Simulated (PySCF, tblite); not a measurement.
**C2H9BrO2Si2: geometry, infrared bands and NMR shifts**

What infrared bands and NMR shifts should C2H9BrO2Si2 (`CO[SiH2]O[SiH2]CBr`) show?

The runs use tblite 0.8.0 and PySCF 2.14.0, with density-fitted response routines of our own; the level of theory stands in each step. All values are computed, except where a source is named. Atoms count from 0, in the outputs and in this text.

### 1 The starting structure

16 atoms, charge 0, multiplicity 1; geometry from: force field or distance geometry start.

Bonds of the start (Å): C0–O1 1.41, O1–Si2 1.65, Si2–O3 1.64, O3–Si4 1.67, Si4–C5 1.83, C5–Br6 1.96, C0–H7 1.10, C0–H8 1.10, C0–H9 1.10, Si2–H10 1.49, Si2–H11 1.48, Si4–H12 1.48, Si4–H13 1.49, C5–H14 1.09, C5–H15 1.10.

### 2 Geometry optimisation with GFN2-xTB

The job: settings as JSON, then the geometry in Å.

```
{"job": {"kind": "relax", "xc": "GFN2-xTB", "basis": "xTB"}, "charge": 0, "multiplicity": 1}
C     -2.497800     0.936300     0.846300
O     -1.261700     0.435200     0.400600
Si    -0.711100     0.856900    -1.099500
O      0.849600     0.401700    -1.307800
Si     1.818000    -0.902100    -0.931700
C      1.946100    -1.289600     0.849500
Br     2.745800     0.209700     1.817900
H     -2.485600     2.038200     0.911800
H     -3.317200     0.602800     0.196500
H     -2.703300     0.548900     1.856400
H     -1.573600     0.191600    -2.116400
H     -0.837100     2.324900    -1.261900
H      1.278100    -2.083100    -1.648000
H      3.167700    -0.653000    -1.522500
H      0.977900    -1.463200     1.323700
H      2.596600    -2.146200     1.059500
```

Launch:

```bash
$ OMP_NUM_THREADS=1 python probes_run.py task.json out
```

The driver reads the jobs from task.json and runs them one after another.

Log:

```text
step      E/eV     max force
  0    -671.83671    2.821
  1    -671.96673    0.705
  2    -672.00114    0.551
  3    -672.02749    0.437
  4    -672.04583    0.521
  5    -672.06907    0.386
  6    -672.08708    0.330
  7    -672.10052    0.364
  8    -672.11014    0.251
  9    -672.11800    0.216
 10    -672.12442    0.227
 11    -672.13128    0.249
 12    -672.13711    0.205
 13    -672.14048    0.141
 14    -672.14252    0.103
 15    -672.14465    0.138
 16    -672.14701    0.158
 17    -672.14888    0.098
 18    -672.15009    0.085
 19    -672.15117    0.090
 20    -672.15261    0.148
 21    -672.15452    0.172
 22    -672.15663    0.127
 23    -672.15857    0.104
 24    -672.16022    0.115
 25    -672.16161    0.131
 26    -672.16268    0.108
 27    -672.16340    0.077
 28    -672.16403    0.074
 29    -672.16475    0.074
 30    -672.16537    0.075
 31    -672.16578    0.060
 32    -672.16606    0.057
 33    -672.16640    0.054
 34    -672.16688    0.077
 35    -672.16748    0.073
 36    -672.16804    0.078
 37    -672.16854    0.072
 38    -672.16906    0.059
 39    -672.16967    0.075
 40    -672.17030    0.060
 41    -672.17087    0.066
 42    -672.17144    0.063
 43    -672.17216    0.083
 44    -672.17312    0.099
 45    -672.17416    0.078
 46    -672.17497    0.057
 47    -672.17544    0.050
 48    -672.17580    0.047
 49    -672.17623    0.058
 50    -672.17674    0.071
 51    -672.17720    0.079
 52    -672.17778    0.060
 53    -672.17843    0.060
 54    -672.17927    0.081
 55    -672.18040    0.130
 56    -672.18225    0.158
 57    -672.18439    0.131
 58    -672.18664    0.127
 59    -672.18834    0.091
 60    -672.18837    0.136
 61    -672.19021    0.091
 62    -672.19101    0.067
 63    -672.19247    0.064
 64    -672.19293    0.071
 65    -672.19351    0.066
 66    -672.19397    0.052
 67    -672.19449    0.059
 68    -672.19497    0.074
 69    -672.19549    0.056
 70    -672.19576    0.036
 71    -672.19592    0.034
 72    -672.19611    0.041
 73    -672.19642    0.059
 74    -672.19681    0.052
 75    -672.19715    0.034
 76    -672.19737    0.034
 77    -672.19758    0.040
 78    -672.19788    0.055
 79    -672.19835    0.055
 80    -672.19892    0.055
 81    -672.19957    0.057
 82    -672.20038    0.080
 83    -672.20123    0.073
 84    -672.20194    0.067
 85    -672.20242    0.064
 86    -672.20275    0.053
 87    -672.20313    0.054
 88    -672.20354    0.047
 89    -672.20381    0.048
 90    -672.20395    0.028
 91    -672.20405    0.021
 92    -672.20413    0.019
 93    -672.20422    0.016
 94    -672.20430    0.014
 95    -672.20436    0.017
 96    -672.20440    0.018
 97    -672.20445    0.016
 98    -672.20450    0.015
 99    -672.20455    0.016
100    -672.20458    0.014
101    -672.20460    0.009
```

The steps of the relaxation: (not every step is listed)

```csv
step,energy from step 0 (eV),largest force (eV/Å)
0,0.0000,2.8213
1,-0.1300,0.7052
2,-0.1644,0.5513
3,-0.1908,0.4367
4,-0.2091,0.5210
5,-0.2324,0.3858
6,-0.2504,0.3296
7,-0.2638,0.3644
8,-0.2734,0.2512
16,-0.3103,0.1577
24,-0.3235,0.1151
32,-0.3293,0.0569
40,-0.3336,0.0597
48,-0.3391,0.0472
56,-0.3455,0.1576
64,-0.3562,0.0708
72,-0.3594,0.0408
80,-0.3622,0.0553
88,-0.3668,0.0470
96,-0.3677,0.0183
97,-0.3677,0.0163
98,-0.3678,0.0149
99,-0.3678,0.0155
100,-0.3679,0.0136
101,-0.3679,0.0094
```

Distances of close pairs at the start and the end, largest changes first:

```csv
bond,before (Å),after (Å),change (Å)
Si4–C5,1.827,1.909,+0.081
O3–Si4,1.667,1.611,-0.056
O1–Si2,1.653,1.617,-0.035
Si4–H13,1.494,1.460,-0.035
Si2–H10,1.490,1.458,-0.032
Si2–H11,1.482,1.459,-0.023
Si4–H12,1.483,1.460,-0.023
Si2–O3,1.639,1.624,-0.015
```

The final coordinates are the input of the step that follows.

### 3 Infrared spectrum with GFN2-xTB

The job: settings as JSON, then the geometry in Å.

```
{"job": {"kind": "ir", "xc": "GFN2-xTB", "basis": "xTB"}, "charge": 0, "multiplicity": 1}
C     -2.357043     0.827375     0.943072
O     -1.315508     0.299321     0.177976
Si    -0.687256     0.870246    -1.198685
O      0.525412    -0.153775    -1.541126
Si     1.765959    -1.052814    -1.043295
C      1.750863    -1.162520     0.861999
Br     2.073492     0.605061     1.603474
H     -2.238258     1.903821     1.078684
H     -3.318517     0.638689     0.459692
H     -2.342652     0.340094     1.918731
H     -1.592479     0.729042    -2.332717
H     -0.132919     2.207789    -1.018401
H      1.563200    -2.391262    -1.589797
H      2.984929    -0.370289    -1.465832
H      0.786002    -1.477272     1.251516
H      2.527178    -1.804562     1.269018
```

Log:

```text
mode    cm-1     km/mol
  1      19.1      0.54
  2      30.5      3.44
  3      47.1      3.60
  4      54.9      3.16
  5      95.8      5.99
  6     113.3      1.82
  7     128.0      0.61
  8     172.3      1.14
  9     227.3      3.32
 10     319.4     31.57
 11     475.1     13.16
 12     562.5     50.00
 13     583.1     25.93
 14     589.4    221.34
 15     611.1      9.39
 16     618.8      5.99
 17     675.8     67.17
 18     735.8     39.71
 19     751.8    190.96
 20     764.3    296.51
 21     772.6    188.76
 22     797.7    271.37
 23     822.0    144.84
 24    1087.2    154.86
 25    1091.9    478.34
 26    1135.0      1.36
 27    1142.4     12.31
 28    1171.7    140.80
 29    1178.2      6.47
 30    1420.1      2.98
 31    1424.1     14.07
 32    1479.6      5.82
 33    1485.5      3.46
 34    2272.3    238.92
 35    2291.1    565.94
 36    2303.1    147.50
 37    2308.5    156.18
 38    2955.5     44.91
 39    2972.9     33.38
 40    2992.5     18.84
 41    3012.2      6.60
 42    3018.6     11.52
```

The strongest bands and the atoms that carry them (share of the mass-weighted mode):

```csv
cm⁻¹,km/mol,atoms
589,221.3,"H10 22 %, H11 18 %, Si2 14 %, C5 13 %"
752,191.0,"H13 36 %, H12 30 %, Si4 15 %"
764,296.5,"H10 27 %, H11 26 %, O1 15 %"
773,188.8,"H13 17 %, H12 17 %, Si2 16 %, O1 15 %"
798,271.4,"H11 46 %, H10 40 %"
1092,478.3,"O3 46 %, H15 18 %, H14 16 %"
2272,238.9,"H11 61 %, H10 31 %"
2291,565.9,"H12 69 %, H13 23 %"
```

### 4 Shielding tensors: PBE0/pcSseg-1

Same as in step 3 but for these lines:

```diff
@@ -1,2 +1,2 @@
-{"job": {"kind": "ir", "xc": "GFN2-xTB", "basis": "xTB"}, "charge": 0, "multiplicity": 1}
+{"job": {"kind": "nmr", "xc": "PBE0", "basis": "pcSseg-1"}, "charge": 0, "multiplicity": 1}
 C     -2.357043     0.827375     0.943072
```

Method: GIAO PBE0/pcSseg-1 NMR shielding, non-relativistic, gas phase.

Log:

```text
coarse grid: 63128 points
cycle   1  E = -3384.0332415661  dE = -4.623e-01  |g| = 1.173e+00  |ddm| = 3.651e+00
cycle   2  E = -3383.7723815345  dE =  2.609e-01  |g| = 1.558e+00  |ddm| = 1.976e+00
cycle   3  E = -3384.1929766986  dE = -4.206e-01  |g| = 2.382e-01  |ddm| = 1.502e+00
cycle   4  E = -3384.2021098044  dE = -9.133e-03  |g| = 4.442e-02  |ddm| = 1.728e-01
cycle   5  E = -3384.2022543120  dE = -1.445e-04  |g| = 1.791e-02  |ddm| = 3.792e-02
cycle   6  E = -3384.2023154211  dE = -6.111e-05  |g| = 4.789e-03  |ddm| = 1.752e-02
cycle   7  E = -3384.2023194780  dE = -4.057e-06  |g| = 1.058e-03  |ddm| = 3.831e-03
final grid: 130112 points
cycle   8  E = -3384.2024298666  dE =  1.354e-08  |g| = 1.300e-03  |ddm| = 2.218e-03
cycle   9  E = -3384.2024296857  dE =  1.809e-07  |g| = 1.687e-03  |ddm| = 2.040e-03
cycle  10  E = -3384.2024301629  dE = -4.772e-07  |g| = 1.968e-04  |ddm| = 1.112e-03
cycle  11  E = -3384.2024301702  dE = -7.303e-09  |g| = 1.506e-05  |ddm| = 1.645e-04
cycle  12  E = -3384.2024301702  dE = -3.911e-11  |g| = 5.159e-06  |ddm| = 1.794e-05
converged SCF energy = -3384.2024301702

GIAO shielding tensors (ppm)
atom      isotropic    diamagn.    paramagn.     s11        s22        s33       span
  0 C      136.467     239.720    -103.254    108.859    114.975    185.565     76.706
  1 O      319.622     402.928     -83.306    295.391    308.175    355.299     59.908
  2 Si     385.370     881.727    -496.357    367.890    377.902    410.318     42.428
  3 O      293.035     400.474    -107.438    251.106    260.837    367.163    116.057
  4 Si     374.190     879.445    -505.255    346.128    368.346    408.095     61.967
  5 C      160.824     253.740     -92.916    146.221    153.307    182.944     36.723
  6 Br    2471.645    3124.778    -653.134   2096.843   2282.564   3035.527    938.684
  7 H       27.948      28.048      -0.100     23.865     25.536     34.442     10.577
  8 H       27.895      27.102       0.793     23.211     25.456     35.018     11.807
  9 H       27.691      28.506      -0.815     23.088     25.989     33.998     10.911
 10 H       26.841      29.679      -2.838     22.901     24.546     33.076     10.175
 11 H       26.637      30.747      -4.110     23.365     25.398     31.148      7.783
 12 H       26.448      28.651      -2.203     22.528     24.461     32.353      9.825
 13 H       26.688      28.525      -1.837     22.958     24.935     32.170      9.212
 14 H       28.685      33.020      -4.335     23.728     26.286     36.041     12.314
 15 H       29.261      29.198       0.063     21.732     27.634     38.417     16.685
```

Wall time 41 s (1 thread of Arm Neoverse V2, shared host); peak memory 1 GiB.

Shifts follow as δ = σ(reference) − σ, with reference shieldings (ppm) from runs at the same level and on the same kind of geometry: 1H TMS 31.72, 13C TMS 186.9, 29Si TMS 349.2, 17O H2O 336.1, 79Br HBr 2622. The references are single molecules in the gas phase, so shifts against H2O, NH3, PH3, H3PO4 or CFCl3 are not on the usual liquid scales and can be off by tens of ppm. Atoms listed in one row are averaged.

```csv
atoms,environment,σ (ppm),δ (ppm),δ scaled to CDCl3
C0,methyl carbon bonded to O,136.5,50.5,47.3
C5,sp3 CH2 bonded to Br and Si,160.8,26.1,8.7
"H12, H13","hydrogen on a silicon bonded to C, O",26.57,5.15,–
"H10, H11",hydrogen on a silicon bonded to 2 O,26.74,4.98,–
"H7, H8, H9",hydrogen on a methyl carbon bonded to O,27.84,3.87,3.76
"H14, H15",hydrogen on an sp3 CH2 bonded to Br and Si,28.97,2.74,2.69
O3,oxygen bonded to 2 Si,293.0,43.0,–
O1,"oxygen bonded to C, Si",319.6,16.5,–
Si4,"silicon bonded to C, O, 2 H",374.2,-25.0,–
Si2,"silicon bonded to 2 O, 2 H",385.4,-36.2,–
Br6,bromine bonded to C,2472,150,–
```

The scaled column applies a straight-line fit of computed shieldings to shifts measured in CDCl3, with any fitted terms for Cl, Br or S neighbours (root-mean-square error 0.16 ppm for H, 1.9 ppm for C).

Charges from the same density, by scheme (e):

```csv
atoms,Mulliken,IAO,Hirshfeld,ESP fit
C0,0.00,-0.20,-0.03,-0.31
O1,-0.64,-0.65,-0.22,-0.28
Si2,1.00,1.22,0.44,0.77
O3,-0.73,-0.88,-0.30,-0.54
Si4,0.94,1.04,0.40,0.77
C5,-0.51,-0.61,-0.15,-0.72
Br6,-0.19,-0.05,-0.04,-0.07
```

Mayer bond orders: C0–O1 0.90, O1–Si2 0.98, Si2–O3 0.94, O3–Si4 0.96, Si4–C5 0.83, C5–Br6 0.98.

Orbitals, density, ELF and potential are computed afterwards from the orbital file.

Frontier orbitals at PBE0/pcSseg-1, with the share of their density that lies nearest to each atom:

```csv
orbital,energy (eV),lies on
HOMO,-7.57,Br6 71 %; C5 10 %
LUMO,-0.07,"Br6 40 %; C5 25 %; H12, H14, H15 about 8 % each"
```

ELF in a plane through or near 8 of the atoms.

Ten even steps from ' ' (0.00) to '@' (1.00):
```
                                                        
                                                        
                                                        
                                                        
          ..**++..                ..**%%##--            
        ..%%@@@@##::----..        ++@@@@@@%%..          
        ==@@@@@@@@**%%@@**..      ::@@@@@@##..          
        ::%%@@@@##..##@@##    ......##@@@@==            
            ::**##==##++..  ::##%%**++::::++--..        
            ..++%%@@%%::    --%%====%%==++%%**--        
            ....::....::::  ..**##****--++****--        
        ..--++..##**..%%####::..--**==    ....          
        ..--**==    ##**##%%----..::--                  
          ::====::::**%%%%##--..--@@@@++                
            ....    --####--..%%@@@@@@@@++              
                    ..==--    %%@@@@@@@@++              
                              **@@@@@@##..              
                                ::--..                  
                                                        
                                                        
```
The map spans 11.8 Å across and 10.1 Å up, centred on the molecule. Atoms in the plane (x, y in Å): C0 (2.6, 0.7), O1 (1.3, 0.1), O3 (-0.7, -1.4), Si4 (-2.2, -0.7), C5 (-2.0, 1.2), H9 (2.5, 1.7), H10 (1.4, -2.5), H15 (-2.9, 1.8).

On the surface of density 0.002 e/bohr³ the electrostatic potential runs from -0.82 V near O1 to 1.34 V near H7.

### 5 Outcome

| quantity | value |
| --- | --- |
| strongest single infrared mode (GFN2-xTB) | 2291 cm⁻¹, 566 km/mol |
| zero-point energy (GFN2-xTB) | 66.8 kcal/mol |
| 13C shifts against TMS (PBE0/pcSseg-1) | 50.5, 26.1 ppm |
| 1H shifts against TMS (PBE0/pcSseg-1, means over atoms taken as alike) | 5.15, 4.98, 3.87, 2.74 ppm |
| 17O shifts against H2O (PBE0/pcSseg-1) | 43.0, 16.5 ppm |
| 29Si shifts against TMS (PBE0/pcSseg-1) | -25.0, -36.2 ppm |
| 79Br shifts against HBr (PBE0/pcSseg-1) | 150 ppm |
| surface potential, least and greatest | -0.82 V and 1.34 V |

The optimisation took 101 steps and gained 0.368 eV; among the close pairs (by a distance rule), Si4–C5 changed most, from 1.827 to 1.909 Å. No mode is imaginary among the 42: a minimum at this level. The strongest single mode, at 2291 cm⁻¹, moves mainly H12. GFN2-xTB is a fitted tight-binding method: band positions and strengths are rough. Its intensities can rank the bands wrongly. C5 stands next to heavy halogen, whose spin-orbit shielding this run leaves out, so the computed shift lies too far downfield, most of all for carbon beside Br or I. At PBE0/pcSseg-1: Shielding is most anisotropic at Br6 (span 939 ppm, paramagnetic term -653 ppm). Spin-orbit coupling is left out, which matters for shieldings and couplings at and beside the heavy atoms.
